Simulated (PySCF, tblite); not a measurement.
# C7H5FO2: Lewis adducts, part 2 of 2

tblite 0.8.0 and PySCF 2.14.0. Atoms count from 0. Earlier steps stand in the parts before.

## 10. Geometry optimisation with GFN2-xTB

This step treats C7H6FO3−, `[O-]C(O)(O)c1ccc(F)cc1`.

What the job is given:

```
{"job": {"kind": "relax", "xc": "GFN2-xTB", "basis": "xTB"}, "charge": -1, "multiplicity": 1}
O      2.916300     0.570700    -0.394100
C      2.087700    -0.119100     0.152200
O      2.489800    -1.114900     1.016400
C      0.625200     0.001200     0.007000
C     -0.260500    -0.875700     0.703000
C     -1.641700    -0.730000     0.517400
C     -2.098800     0.287700    -0.318200
F     -3.403500     0.436700    -0.460700
C     -1.233700     1.141000    -0.981400
C      0.117400     0.990000    -0.801900
H      3.433200    -1.104500     1.035100
H      0.128200    -1.662300     1.339700
H     -2.352200    -1.382200     1.047500
H     -1.649600     1.923400    -1.632200
H      0.826600     1.667800    -1.314600
O      2.389200    -0.936500    -0.980500
H      2.593200    -1.468300    -1.776600
```

What it wrote:

```text
step      E/eV     max force
  0    -951.81040   14.629
  1    -954.24459    9.847
  2    -955.54388    4.171
  3    -956.23126    2.978
  4    -956.49949    2.212
  5    -956.74030    1.942
  6    -956.89215    1.543
  7    -957.07560    1.420
  8    -957.20152    1.185
  9    -957.30503    1.436
 10    -957.36491    1.178
 11    -957.41332    1.081
 12    -957.43997    0.637
 13    -957.45861    0.327
 14    -957.46685    0.208
 15    -957.47187    0.246
 16    -957.47680    0.292
 17    -957.48095    0.268
 18    -957.48413    0.194
 19    -957.48661    0.128
 20    -957.48885    0.143
 21    -957.49100    0.158
 22    -957.49320    0.168
 23    -957.49549    0.136
 24    -957.49773    0.124
 25    -957.49964    0.104
 26    -957.50119    0.095
 27    -957.50268    0.102
 28    -957.50431    0.111
 29    -957.50605    0.127
 30    -957.50778    0.107
 31    -957.50944    0.095
 32    -957.51104    0.113
 33    -957.51260    0.113
 34    -957.51408    0.099
 35    -957.51549    0.099
 36    -957.51691    0.101
 37    -957.51840    0.141
 38    -957.52001    0.133
 39    -957.52176    0.099
 40    -957.52357    0.101
 41    -957.52460    0.230
 42    -957.52606    0.107
 43    -957.52673    0.070
 44    -957.52737    0.057
 45    -957.52756    0.051
 46    -957.52783    0.042
 47    -957.52797    0.039
 48    -957.52819    0.043
 49    -957.52844    0.053
 50    -957.52873    0.063
 51    -957.52902    0.060
 52    -957.52936    0.050
 53    -957.52974    0.048
 54    -957.53012    0.048
 55    -957.53052    0.042
 56    -957.53100    0.047
 57    -957.53160    0.060
 58    -957.53209    0.059
 59    -957.53213    0.163
 60    -957.53253    0.034
 61    -957.53264    0.030
 62    -957.53282    0.037
 63    -957.53298    0.031
 64    -957.53314    0.023
 65    -957.53322    0.020
 66    -957.53327    0.019
 67    -957.53331    0.014
 68    -957.53334    0.014
 69    -957.53337    0.013
 70    -957.53339    0.016
 71    -957.53342    0.017
 72    -957.53346    0.018
 73    -957.53350    0.020
 74    -957.53356    0.024
 75    -957.53365    0.025
 76    -957.53374    0.028
 77    -957.53385    0.030
 78    -957.53395    0.026
 79    -957.53409    0.028
 80    -957.53428    0.041
 81    -957.53454    0.044
 82    -957.53483    0.047
 83    -957.53505    0.036
 84    -957.53517    0.024
 85    -957.53527    0.024
 86    -957.53541    0.032
 87    -957.53560    0.043
 88    -957.53588    0.050
 89    -957.53624    0.050
 90    -957.53667    0.050
 91    -957.53716    0.063
 92    -957.53774    0.070
 93    -957.53746    0.223
 94    -957.53858    0.061
 95    -957.53886    0.052
 96    -957.53904    0.068
 97    -957.53934    0.044
 98    -957.53949    0.035
 99    -957.53991    0.031
100    -957.54001    0.025
101    -957.54016    0.025
102    -957.54029    0.027
103    -957.54046    0.034
104    -957.54070    0.053
105    -957.54107    0.050
106    -957.54148    0.058
107    -957.54173    0.032
108    -957.54184    0.034
109    -957.54190    0.015
110    -957.54195    0.025
111    -957.54199    0.015
112    -957.54202    0.011
113    -957.54203    0.009
```

Along the way: (not every step is listed)

| step | energy from step 0 (eV) | largest force (eV/Å) |
| --- | --- | --- |
| 0 | 0.0000 | 14.6288 |
| 1 | -2.4342 | 9.8474 |
| 2 | -3.7335 | 4.1711 |
| 3 | -4.4209 | 2.9779 |
| 4 | -4.6891 | 2.2119 |
| 5 | -4.9299 | 1.9418 |
| 6 | -5.0818 | 1.5432 |
| 7 | -5.2652 | 1.4195 |
| 8 | -5.3911 | 1.1853 |
| 18 | -5.6737 | 0.1939 |
| 28 | -5.6939 | 0.1110 |
| 38 | -5.7096 | 0.1334 |
| 48 | -5.7178 | 0.0431 |
| 58 | -5.7217 | 0.0587 |
| 68 | -5.7229 | 0.0137 |
| 78 | -5.7236 | 0.0256 |
| 88 | -5.7255 | 0.0500 |
| 98 | -5.7291 | 0.0345 |
| 108 | -5.7314 | 0.0343 |
| 109 | -5.7315 | 0.0148 |
| 110 | -5.7316 | 0.0250 |
| 111 | -5.7316 | 0.0154 |
| 112 | -5.7316 | 0.0111 |
| 113 | -5.7316 | 0.0093 |

Distances of close pairs at the start and the end, largest changes first:

```
  bond  before (Å)  after (Å)  change (Å)
 C1–O2       1.378      1.474      +0.095
 C1–C3       1.475      1.543      +0.068
 O0–C1       1.209      1.267      +0.058
 C6–F7       1.321      1.374      +0.053
C1–O15       1.429      1.477      +0.048
 C3–C4       1.428      1.386      -0.042
C9–H14       1.107      1.081      -0.026
O2–H10       0.944      0.964      +0.020
```

The final coordinates are the input of the step that follows.

## 11. Harmonic vibrations with GFN2-xTB

What the job is given:

```
{"job": {"kind": "ir", "xc": "GFN2-xTB", "basis": "xTB"}, "charge": -1, "multiplicity": 1}
O      2.850020     0.501803    -0.752327
C      2.117433    -0.383292    -0.218870
O      2.455411    -0.643642     1.191553
C      0.595585    -0.131427    -0.189833
C     -0.275345    -1.028871     0.407736
C     -1.638117    -0.784010     0.411642
C     -2.103801     0.367687    -0.192400
F     -3.455317     0.614829    -0.192579
C     -1.259804     1.278118    -0.795842
C      0.099260     1.015120    -0.786937
H      3.355994    -0.310059     1.270835
H      0.128852    -1.916017     0.867532
H     -2.338268    -1.467898     0.871623
H     -1.667787     2.166860    -1.257050
H      0.813210     1.687099    -1.241050
O      2.228768    -1.700641    -0.876777
H      3.060806    -1.640385    -1.359318
```

What it wrote:

```text
mode    cm-1     km/mol
  1      22.6      0.24
  2      81.0      0.75
  3     142.6      0.41
  4     197.8     25.47
  5     209.1     16.85
  6     284.0      7.08
  7     298.7    117.15
  8     341.5     20.55
  9     363.5      0.25
 10     390.4      5.10
 11     393.2      4.37
 12     480.9      2.93
 13     519.1     14.10
 14     547.8      5.37
 15     553.6     39.01
 16     601.7      0.63
 17     663.4      3.14
 18     675.9      7.98
 19     790.8    427.79
 20     807.4     25.49
 21     833.5    191.38
 22     861.7      1.40
 23     888.4    429.82
 24     904.5      0.01
 25     927.5      0.04
 26    1011.0      8.42
 27    1098.7      0.41
 28    1122.1     27.33
 29    1124.0     20.91
 30    1155.3     18.92
 31    1156.8     17.87
 32    1206.2    109.73
 33    1243.4      0.46
 34    1331.6      1.10
 35    1406.9     34.62
 36    1443.7    516.12
 37    1468.7     28.88
 38    1585.8     13.57
 39    1602.3     17.66
 40    3061.8     68.25
 41    3064.6     45.72
 42    3082.8     16.53
 43    3113.5     19.63
 44    3554.0      2.08
 45    3557.0     10.20
ZPE 300.088  H(298)-E 329.809  G(298)-E 207.236 kJ/mol  S 411.11 J/(mol K)
```

Which atoms move in the most intense modes:

```
cm⁻¹  km/mol                        atoms
 299   117.2           H10 47 %, H16 46 %
 791   427.8  C1 31 %, H12 13 %, H13 12 %
 834   191.4   C1 44 %, C3 14 %, H12 12 %
 888   429.8                      C1 57 %
1206   109.7             C6 28 %, C3 22 %
1444   516.1             C1 54 %, O0 25 %
3062    68.2           H12 77 %, H13 15 %
3065    45.7           H13 73 %, H12 15 %
```

## 12. Optimising the geometry at PBE0-D3(BJ)/ma-def2-SVP

This step treats C7H6FO3−, `[O-]C(O)(O)c1ccc(F)cc1`.

The job, as its differences from that of step 11:

```diff
@@ -1,2 +1,2 @@
-{"job": {"kind": "ir", "xc": "GFN2-xTB", "basis": "xTB"}, "charge": -1, "multiplicity": 1}
+{"job": {"xc": "PBE0", "basis": "ma-def2-SVP", "d3": "d3bj", "grid": 1, "kind": "geom"}, "charge": -1, "multiplicity": 1}
 O      2.850020     0.501803    -0.752327
```

What it wrote:

```text
step   0  E = -594.87396865  max force = 0.016569
step   1  E = -594.87652983  max force = 0.004207
step   2  E = -594.87669544  max force = 0.002177
step   3  E = -594.87674329  max force = 0.000855
step   4  E = -594.87675464  max force = 0.000723
step   5  E = -594.87675422  max force = 0.000908
step   6  E = -594.87676496  max force = 0.001272
step   7  E = -594.87677709  max force = 0.000581
step   8  E = -594.87678728  max force = 0.000593
step   9  E = -594.87679233  max force = 0.000651
step  10  E = -594.87679412  max force = 0.000340
optimisation converged
```

Run time: 6.2 min. Hardware: 1 thread of Arm Neoverse V1, shared host; peak memory 1 GiB.

The steps of the relaxation:

```csv
step,energy from step 0 (eV),largest force component (eV/Å)
0,0.0000,0.8520
1,-0.0697,0.2163
2,-0.0742,0.1119
3,-0.0755,0.0440
4,-0.0758,0.0372
5,-0.0758,0.0467
6,-0.0761,0.0654
7,-0.0764,0.0299
8,-0.0767,0.0305
9,-0.0768,0.0335
10,-0.0769,0.0175
```

Close pairs (by a distance rule), those that changed most:

```csv
bond,before (Å),after (Å),change (Å)
O0–C1,1.267,1.291,+0.024
C1–O15,1.477,1.456,-0.021
C6–F7,1.374,1.357,-0.017
C1–O2,1.474,1.458,-0.015
C4–H11,1.078,1.092,+0.015
C9–H14,1.081,1.094,+0.013
C8–C9,1.384,1.397,+0.013
C3–C4,1.386,1.398,+0.012
```

The end geometry stands in the next job.

```
                         at the end point                value
  point group (found at 0.08 Å tolerance)                   C1
rotational constants (GHz, main isotopes)  2.845, 0.629, 0.571
```

## 13. Single point (C7H6FO3−): wB97X-D3(BJ)/ma-def2-SVP

Geometry: PBE0-D3(BJ)/ma-def2-SVP.

What the job is given:

```
{"job": {"kind": "sp", "xc": "wB97X", "basis": "ma-def2-SVP", "d3": "d3bj", "grid": 2}, "charge": -1, "multiplicity": 1}
O      2.830354     0.596193    -0.721434
C      2.149436    -0.317157    -0.115015
O      2.464390    -0.388372     1.307134
C      0.614435    -0.158989    -0.169802
C     -0.258902    -1.091342     0.399036
C     -1.641682    -0.916442     0.332168
C     -2.139261     0.208717    -0.313907
F     -3.483154     0.382848    -0.387403
C     -1.302640     1.154885    -0.886915
C      0.078446     0.957326    -0.807873
H      3.209602     0.222807     1.340394
H      0.158746    -1.968011     0.899539
H     -2.335565    -1.637651     0.771097
H     -1.733320     2.026884    -1.385467
H      0.795791     1.660230    -1.241484
O      2.408816    -1.647998    -0.644695
H      3.162993    -1.454622    -1.213750
```

What it wrote:

```text
coarse grid: 15672 points
cycle   1  E = -595.2648872808  dE =  2.268e+00  |g| = 1.215e+00  |ddm| = 9.380e+00
cycle   2  E = -595.2605665032  dE =  4.321e-03  |g| = 1.319e+00  |ddm| = 1.365e+01
cycle   3  E = -595.5700666124  dE = -3.095e-01  |g| = 1.034e-01  |ddm| = 8.998e+00
cycle   4  E = -595.5715073551  dE = -1.441e-03  |g| = 6.956e-02  |ddm| = 5.989e-01
cycle   5  E = -595.5724577481  dE = -9.504e-04  |g| = 1.286e-02  |ddm| = 2.901e-01
cycle   6  E = -595.5724976808  dE = -3.993e-05  |g| = 3.566e-03  |ddm| = 1.075e-01
cycle   7  E = -595.5725013898  dE = -3.709e-06  |g| = 1.169e-03  |ddm| = 2.238e-02
final grid: 155920 points
cycle   8  E = -595.6781554720  dE = -3.770e-05  |g| = 7.599e-03  |ddm| = 1.599e-01
cycle   9  E = -595.6781557880  dE = -3.161e-07  |g| = 7.872e-03  |ddm| = 5.392e-02
cycle  10  E = -595.6781665283  dE = -1.074e-05  |g| = 3.216e-04  |ddm| = 3.104e-02
cycle  11  E = -595.6781665629  dE = -3.464e-08  |g| = 2.192e-04  |ddm| = 3.514e-03
cycle  12  E = -595.6781665765  dE = -1.362e-08  |g| = 5.953e-05  |ddm| = 1.175e-03
cycle  13  E = -595.6781665777  dE = -1.173e-09  |g| = 2.406e-05  |ddm| = 5.793e-04
converged SCF energy = -595.6781665777
```

It took 27 s on 1 thread of Arm Neoverse V1, shared host; peak memory 1.1 GiB.

## 14. Lewis adducts: wB97X-D3(BJ)/ma-def2-SVP

This step combines the energies above: geometries from PBE0-D3(BJ)/ma-def2-SVP, zero-point and thermal terms from GFN2-xTB.

What the job is given:

```
{"job": {"kind": "la", "atoms": [1], "partners": ["H-", "OH-"], "geom": {"xc": "PBE0", "basis": "ma-def2-SVP", "d3": "d3bj", "grid": 1}, "level": {"xc": "wB97X", "basis": "ma-def2-SVP", "d3": "d3bj"}}, "charge": 0, "multiplicity": 1}
O      2.900087     0.576854    -0.388817
C      2.098436    -0.127769     0.175178
O      2.472314    -1.107266     1.013184
C      0.627734    -0.013392     0.027573
C     -0.257284    -0.871886     0.691628
C     -1.630718    -0.728230     0.526145
C     -2.099178     0.281900    -0.307189
F     -3.414964     0.427690    -0.465709
C     -1.242717     1.147829    -0.980177
C      0.126765     0.992678    -0.807193
H      3.440164    -1.100489     1.041939
H      0.136661    -1.655584     1.339874
H     -2.340992    -1.384520     1.030911
H     -1.657070     1.925368    -1.623366
H      0.834109     1.650914    -1.315108
```

Output (the driver's rows laid out field by field):

```text
Lewis adducts, wB97X-D3(BJ)/ma-def2-SVP // PBE0-D3(BJ)/ma-def2-SVP

row 1
  formula                 C7H6FO2
  charge                  -1
  multiplicity            1
  smiles                  [O-][C@@H](O)c1ccc(F)cc1
  kept                    yes
  pieces                  1
  point_group             C1
  partner                 H-
  start_atom              1
  bound_to                1 C 1.135
  nearest                 1 C 1.135
  parent_bonds_kept       yes
  electronic              183.29
  enthalpy                169.63
  free_energy             142.06
  partner_charge          0.025

row 2
  formula                 C7H6FO3
  charge                  -1
  multiplicity            1
  smiles                  [O-]C(O)(O)c1ccc(F)cc1
  kept                    yes
  pieces                  1
  point_group             C1
  partner                 OH-
  start_atom              1
  bound_to                1 C 1.456
  nearest                 1 C 1.456
  parent_bonds_kept       yes
  electronic              173.02
  enthalpy                167.08
  free_energy             126.77
  partner_charge          -0.315
```

Run time: 12 min. Hardware: 1 thread of Arm Neoverse V1, shared host; peak memory 0.48 GiB.

Some single points behind these values are not shown above.

Energy given off on binding (kJ/mol, gas phase, 298 K for the thermal columns):

```
partner  nearest atom  electronic  enthalpy  free energy
     H-    C1, 1.14 Å       183.3     169.6        142.1
    OH-    C1, 1.46 Å       173.0     167.1        126.8
```

## 15. Outcome

This closing draws on all 2 parts.

```
                                              quantity                  value
             strongest single infrared mode (GFN2-xTB)  1759 cm⁻¹, 454 km/mol
                          zero-point energy (GFN2-xTB)          64.7 kcal/mol
                                           point group                     Cs
                  rotational constants (main isotopes)   3.88, 0.78, 0.65 GHz
 binding enthalpy (−ΔH), H- (wB97X-D3(BJ)/ma-def2-SVP)           169.6 kJ/mol
binding enthalpy (−ΔH), OH- (wB97X-D3(BJ)/ma-def2-SVP)           167.1 kJ/mol
```

No mode is imaginary among the 39: a minimum at this level. The strongest single mode, at 1759 cm⁻¹, moves mainly C1 and O0. Unscaled tight-binding wavenumbers are off by several per cent, some by more. Its intensities can rank the bands wrongly. The optimisation took 4 steps and gained 0.029 eV; among the close pairs (by a distance rule), C8–H13 changed most, from 1.078 to 1.091 Å (PBE0/ma-def2-SVP). No frequency check was run at this level, so the end point may be a saddle. At wB97X-D3(BJ)/ma-def2-SVP the binding enthalpy (−ΔH) runs from 167.1 kJ/mol (OH-) to 169.6 kJ/mol (H-).
